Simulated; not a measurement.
# LiTi: one candidate of a structure search, part 3 of 3

The task: take a trial cell of LiTi to zero force and stress.

DFT PBE, scalar-relativistic, plane waves, PAW. Earlier steps stand in the parts before.

## (6) Changing settings: mp_grid.grid [27, 27, 27]

input.yaml

```yaml
crystal:
  lattice:
    - [0.0, 2.5864396542, 2.5864396542]
    - [2.5864396542, 0.0, 2.5864396542]
    - [2.5864396542, 2.5864396542, 0.0]
  atoms:
    - { symbol: Li, position: [0.5, 0.5, 0.5], spin: 0.18 }
    - { symbol: Ti, position: [0.0, 0.0, 0.0], spin: 1.09 }
basis:
  ecutwfc: 420
kpoints:
  mp_grid: { grid: [27, 27, 27] }
hamiltonian:
  xc: pbe
scf:
  occupations: { method: gaussian, width: 0.1 }
output:
  forces: true
  eigenvalues: true
  stress: true
magnetization:
  spin_polarized: true
```

Started as:

```console
$ dft run input.yaml --threads 1 --pin off --max-ram 2560MiB --backend cpu --events-out ev --progress --plain --runs-dir out
```

The log of the run:

```text
Warning: RAYON_NUM_THREADS=1 ignored (pool sized by the plan → 1); use --threads N
Engine: dft, aarch64-unknown-linux-gnu
Pseudopotentials: kind: paw
Pseudopotential: Li, paw, valence charge 3, recommended cutoff 420 eV (normal), Li.paw
Pseudopotential: Ti, paw, valence charge 12, recommended cutoff 420 eV (normal), Ti.paw
Functional definition: PBE
  parameter kappa = 0.804
  parameter beta = 0.06672455060314922
  exchange = pbe_x(kappa = kappa, mu = beta*pi^2/3)
  correlation = pbe_c(beta = beta)
Crystal: 2 atoms, lattice volume = 34.605 Å³
Basis set: ecut = 420 eV, 645 PW (Γ), exchange–correlation on 50×50×50 points (8 copies of the dense FFT grid, shifted against one another)
Bands: 13, of which v1, the nominal top of the filled ones, is band 8 counted from 1 (7 counted from 0)
Symmetry: 48 space group operations
Space group: Fm-3m (ITA 225), of the structure as read, at distance tolerance 3.3e-5 Å
Magnetic group: BNS 225.116 (UNI 1618), of the structure as read, at distance tolerance 3.3e-5 Å
k-points: 560 of 19683
Non-local potential: Li, projectors of the file, l = 0: 3, l = 1: 2, l = 2: 1
Non-local potential: Ti, projectors of the file, l = 0: 3, l = 1: 2, l = 2: 3, l = 3: 1
PAW form: soft (Blöchl's): semilocal exchange-correlation on the pseudo side does not see the compensation charge
PAW one-centre angular grid: Li, 110 points (default); XC on 64 Gauss nodes
PAW one-centre angular grid: Ti, 590 points (default); XC on 64 Gauss nodes
Initial density: superposition of atomic densities (chi_scale 0.1, normalization cell)
Starting moments: Σ|m| = 1.27 μB on 2 of 2 sites
Initial wavefunctions: pseudopotential atomic-orbital guess
Functional: x = pbe(κ = 0.804, μ = 0.2195149727645171), c = pbe(β = 0.06672455060314922)
SCF iter   1: F=—  HF=-2702.851029 eV  |F-HF|=—  |Δ(HF+E_count)|=         —  Δρ=4.84e-2 (↑4.84e-2 ↓1.26e-2)  dr2=1.03e0  dr2_m=2.34e-1  M=0.556 μB ∫|m|=0.556 μB  β_m=0.30  ethr=3.10e-3  ⟨swp⟩=4.1  Hψ=66493  notcnv=0
Mixer restart at iter 1: flushing history
preconditioner: auto → none  [metal: Δε(μ)=0.000 eV  Ē_g=4.079 eV  σ=0.100 eV  W_gap=0.00  n_scr=8 (ndim 8)  ℏωp=14.1 eV  f_vac=0.000  D(μ)=2.62/eV (n_scr^D=26)  sad-step TF]
SCF iter   2: F=—  HF=-2702.531645 eV  |F-HF|=—  |Δ(HF+E_count)|=   3.19e-1  Δρ=2.81e-2 (↑2.81e-2 ↓1.02e-2)  dr2=3.53e-1  dr2_m=9.28e-2  M=0.598 μB ∫|m|=0.598 μB  β_m=0.50  ethr=3.10e-3  ⟨swp⟩=2.0  Hψ=28412  notcnv=0  defer=914
SCF iter   3: F=—  HF=-2702.385043 eV  |F-HF|=—  |Δ(HF+E_count)|=   1.47e-1  Δρ=6.56e-3 (↑6.56e-3 ↓4.17e-3)  dr2=9.23e-3  dr2_m=6.05e-3  M=0.817 μB ∫|m|=0.817 μB  β_m=0.62  ethr=2.36e-3  ⟨swp⟩=2.1  Hψ=21962  notcnv=0  defer=921
SCF iter   4: F=—  HF=-2702.430877 eV  |F-HF|=—  |Δ(HF+E_count)|=   4.58e-2  Δρ=1.17e-2 (↑1.17e-2 ↓6.47e-3)  dr2=1.58e-2  dr2_m=2.53e-2  M=1.079 μB ∫|m|=1.079 μB  β_m=0.28  ethr=6.15e-5  ⟨swp⟩=2.4  Hψ=32002  notcnv=0  defer=866
SCF iter   5: F=—  HF=-2702.455274 eV  |F-HF|=—  |Δ(HF+E_count)|=   2.44e-2  Δρ=3.27e-3 (↑3.27e-3 ↓1.43e-3)  dr2=2.50e-3  dr2_m=1.34e-3  M=1.387 μB ∫|m|=1.387 μB  β_m=0.52  ethr=6.15e-5  ⟨swp⟩=2.0  Hψ=28338  notcnv=0  defer=867
SCF iter   6: F=—  HF=-2702.458120 eV  |F-HF|=—  |Δ(HF+E_count)|=   2.85e-3  Δρ=2.90e-3 (↑2.90e-3 ↓1.83e-3)  dr2=3.58e-4  dr2_m=1.60e-3  M=1.500 μB ∫|m|=1.500 μB  β_m=0.76  ethr=1.67e-5  ⟨swp⟩=2.6  Hψ=20898  notcnv=0  defer=859
SCF iter   7: F=—  HF=-2702.462576 eV  |F-HF|=—  |Δ(HF+E_count)|=   4.46e-3  Δρ=5.30e-4 (↑2.35e-4 ↓5.30e-4)  dr2=1.18e-4  dr2_m=2.70e-5  M=1.674 μB ∫|m|=1.674 μB  β_m=0.79  ethr=2.39e-6  ⟨swp⟩=2.0  Hψ=25608  notcnv=0  defer=855
SCF iter   8: F=—  HF=-2702.462763 eV  |F-HF|=—  |Δ(HF+E_count)|=   1.87e-4  Δρ=5.71e-4 (↑5.71e-4 ↓3.16e-4)  dr2=5.77e-5  dr2_m=5.82e-5  M=1.686 μB ∫|m|=1.686 μB  β_m=0.89  ethr=7.86e-7  ⟨swp⟩=2.1  Hψ=18377  notcnv=0  defer=844
SCF iter   9: F=—  HF=-2702.462829 eV  |F-HF|=—  |Δ(HF+E_count)|=   6.55e-5  Δρ=1.66e-4 (↑1.56e-4 ↓1.66e-4)  dr2=2.01e-7  dr2_m=8.18e-6  M=1.708 μB ∫|m|=1.708 μB  β_m=0.95  ethr=3.85e-7  ⟨swp⟩=2.0  Hψ=21383  notcnv=0  defer=843
SCF iter  10: F=—  HF=-2702.462828 eV  |F-HF|=—  |Δ(HF+E_count)|=   4.23e-7  Δρ=5.40e-5 (↑5.40e-5 ↓3.26e-5)  dr2=3.98e-7  dr2_m=5.58e-7  M=1.707 μB ∫|m|=1.707 μB  β_m=0.91  ethr=1.34e-9  ⟨swp⟩=2.4  Hψ=23987  notcnv=0  defer=839
SCF iter  11: F=—  HF=-2702.462829 eV  |F-HF|=—  |Δ(HF+E_count)|=   3.33e-7  Δρ=3.18e-5 (↑3.18e-5 ↓2.05e-5)  dr2=8.26e-8  dr2_m=2.12e-7  M=1.708 μB ∫|m|=1.708 μB  β_m=0.82  ethr=1.34e-9  ⟨swp⟩=2.7  Hψ=21879  notcnv=0  defer=839
SCF iter  12: F=—  HF=-2702.462829 eV  |F-HF|=—  |Δ(HF+E_count)|=   5.29e-8  Δρ=7.40e-6 (↑7.40e-6 ↓5.48e-6)  dr2=2.19e-9  dr2_m=1.30e-8  M=1.709 μB ∫|m|=1.709 μB  β_m=0.91  ethr=5.51e-10  ⟨swp⟩=2.0  Hψ=20861  notcnv=0  defer=839
SCF iter  13: F=-2702.462829 eV  HF=-2702.462829 eV  |F-HF|=6.68e-10  |Δ(HF+E_count)|=   3.70e-9  Δρ=2.12e-6 (↑2.12e-6 ↓8.48e-7)  dr2=1.22e-9  dr2_m=6.15e-10  M=1.709 μB ∫|m|=1.709 μB  ethr=1.46e-11  ⟨swp⟩=3.8  Hψ=52696  notcnv=0
SCF 1 converged in 13 iterations: F = -2702.462829 eV  dr2 = 1.22e-9
SCF converged after 13 iterations
Magnetization: 1.7090 μB (8.3545 up, 6.6455 down)
Absolute magnetization: 1.7090 μB (∫|ρ↑−ρ↓|, with the PAW one-centre terms)
Spin contamination: 0.0014 ħ² per cell (⟨S²⟩ above its minimum at these occupations)
Per-site moments (μB) at R_I (Å): [(0.16841062365334705, 1.0669063573575), (1.0682027535923657, 1.0669063573575)]
Free energy (F): -2702.462829 eV
Harris-Foulkes:  -2702.462829 eV  (|F-HF|=6.68e-10)
Internal energy: -2702.446366 eV  (E = F + TS)
E sigma→0 (E₀):  -2702.454597 eV
Entropy (-TS):   -0.016463 eV (-8.231 meV/atom)
Fermi energy:    7.211958 eV
--- Per-component energies (eV) ---
  E_band       = -301.647750
  E_kinetic    = 292.347335
  E_local      = -1168.131770  (includes V_loc(G=0)·N_el)
  E_nonlocal   = -22.411831
  E_hartree    = 457.270768
  E_xc         = -106.498731
  E_vxc        = -133.462281  (∫ρ·V_xc dr)
  E_paw        = -1069.463775  (= ΣΔE_a)
  E_vpaw       = -184.529546  (= ΣTr[D̂ρ^β])
  E_aug_tail   = 0.000183  (compensation charges beyond the density's cutoff)
  E_ewald      = -1085.558545
  E_smearing   = -0.016463  (= −TS)
  E_closure    = 0.000000  (closes the sum)
  Σ components = -2702.462829   (vs F -2702.462829, Δ=0.00e0)
--- Forces (eV/Å), atoms counted from 1 ---
  atom   1  Li     0.00000000    -0.00000000    -0.00000000
  atom   2  Ti    -0.00000000    -0.00000000    -0.00000000
  max |Σ_I F_I| component: 6.74e-30 eV/Å
--- Stress (GPa, compression-positive) ---
        0.009725       0.000000      -0.000000
       -0.000000       0.009725      -0.000000
       -0.000000      -0.000000       0.009725
  P = ⅓ Tr σ = 0.0097 GPa (0.097 kbar)
--- Band table (eV; the first three rows and the last of 1120) ---
  k-point 0 ↑: bands = ["-50.2297", "-38.3718", "-26.4609", "-26.4609", "-26.4609", "2.1605", "7.5334", "7.5334", "7.5334", "7.7138", "7.7138", "15.1362", "15.1362"]
  k-point 1 ↑: bands = ["-50.2296", "-38.3718", "-26.4616", "-26.4610", "-26.4610", "2.1821", "7.5166", "7.5398", "7.5398", "7.7046", "7.7046", "15.0740", "15.1573"]
  k-point 2 ↑: bands = ["-50.2294", "-38.3718", "-26.4639", "-26.4613", "-26.4613", "2.2466", "7.4678", "7.5487", "7.5487", "7.6884", "7.6884", "14.8855", "15.2188"]
  k-point 559 ↓: bands = ["-49.1478", "-38.2567", "-25.4276", "-25.4256", "-25.4059", "6.8178", "6.8395", "7.5870", "8.3324", "9.6597", "10.6959", "10.7326", "11.3806"]
```

It took 36 s on 1 thread of Arm Neoverse V2, shared host; peak memory 0.68 GiB.

| run | ending | energy change | pressure (GPa) | gap (eV) | abs. moment (μB) | force (eV/Å) | cycles | time |
| --- | --- | --- | --- | --- | --- | --- | --- | --- |
| step 5 | converged | 0 | 0.0 | 0.00 | 1.71 | 0.00 | - | 38 s |
| variant | converged | 0.0 meV/atom | 0.0 | 0.00 | 1.71 | 0.00 | 13 | 36 s |

Changing the k-point mesh hardly moves the energy: 0.0 meV/atom.

## (7) Results

The summary covers parts 1 to 3. Changes of volume or cell count from the first structure of part 1.

```
                              quantity                                                                      value
symmetry at the end (tolerance 0.05 Å)                                                space group Fm-3m (No. 225)
                     conventional cell  a = 5.173 Å, b = 5.173 Å, c = 5.173 Å, α = 90.00°, β = 90.00°, γ = 90.00°
                                volume                                                              17.30 Å³/atom
              energy over the elements                                                              +0.95 eV/atom
                       gap on the mesh                                                               none (metal)
                          total moment                                                               1.71 μB/cell
```

What this shows: The space group Fm-3m (No. 225) is kept, and the volume per atom grows by 18.8 % from the first guess. With a positive formation energy it can't be a ground state. No finished test with a distortion of lower symmetry is shown, so the end may be a saddle point. Other magnetic orders were not searched.
